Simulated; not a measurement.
# Ni3F: the cost of one run

Computed with an electronic-structure code (DFT PBE, scalar-relativistic, plane waves, PAW, unless a step's input says otherwise).

## (1) The structure to begin with

The structure is cubic, space group Fm-3m (No. 225). Conventional cell: a = 5.665 Å, b = 5.665 Å, c = 5.665 Å, α = 90.00°, β = 90.00°, γ = 90.00°. Around Ni (site symmetry m-3m) lie 8 Ni at 2.45 Å. Around Ni (site symmetry -43m) lie 4 Ni at 2.45 Å and 4 F at 2.45 Å. F (site symmetry m-3m) is surrounded by 8 Ni at 2.45 Å.

Coordinates:

```xyz
4
Lattice="0.0000 2.8327 2.8327 2.8327 0.0000 2.8327 2.8327 2.8327 0.0000" Properties=species:S:1:pos:R:3 pbc="T T T"
Ni    2.8327    2.8327    2.8327
Ni    1.4163    1.4163    1.4163
Ni    4.2490    4.2490    4.2490
F     0.0000    0.0000    0.0000
```

(A quick probe on a coarse mesh, which set the mesh and smearing, is not shown.)

## (3) Relaxing cell and atoms

File input.yaml:

```yaml
crystal:
  lattice:
    - [0.0, 2.8326749412, 2.8326749412]
    - [2.8326749412, 0.0, 2.8326749412]
    - [2.8326749412, 2.8326749412, 0.0]
  atoms:
    - { symbol: Ni, position: [0.5, 0.5, 0.5], spin: 0.94 }
    - { symbol: Ni, position: [0.25, 0.25, 0.25], spin: 0.93 }
    - { symbol: Ni, position: [0.75, 0.75, 0.75], spin: 0.93 }
    - { symbol: F, position: [0.0, 0.0, 0.0] }
basis:
  ecutwfc: 420
kpoints:
  mp_grid: { grid: [14, 14, 14] }
hamiltonian:
  xc: pbe
scf:
  occupations: { method: gaussian, width: 0.1 }
output:
  forces: true
  stress: true
  eigenvalues: true
  populations: true
magnetization:
  spin_polarized: true
relax:
  adjacent_minimum: "off"
  f_tol: 0.01
  max_steps: 80
  cell: { stress_tol: 0.05 }
```

Command:

```sh
> dft run input.yaml --threads 1 --pin off --max-ram 2560MiB --backend cpu --events-out ev --progress --plain --runs-dir out
```

What time and memory should one allow on 1 thread of Arm Neoverse V1, shared host?

About 2.4 min, with a peak of 0.55 GiB.
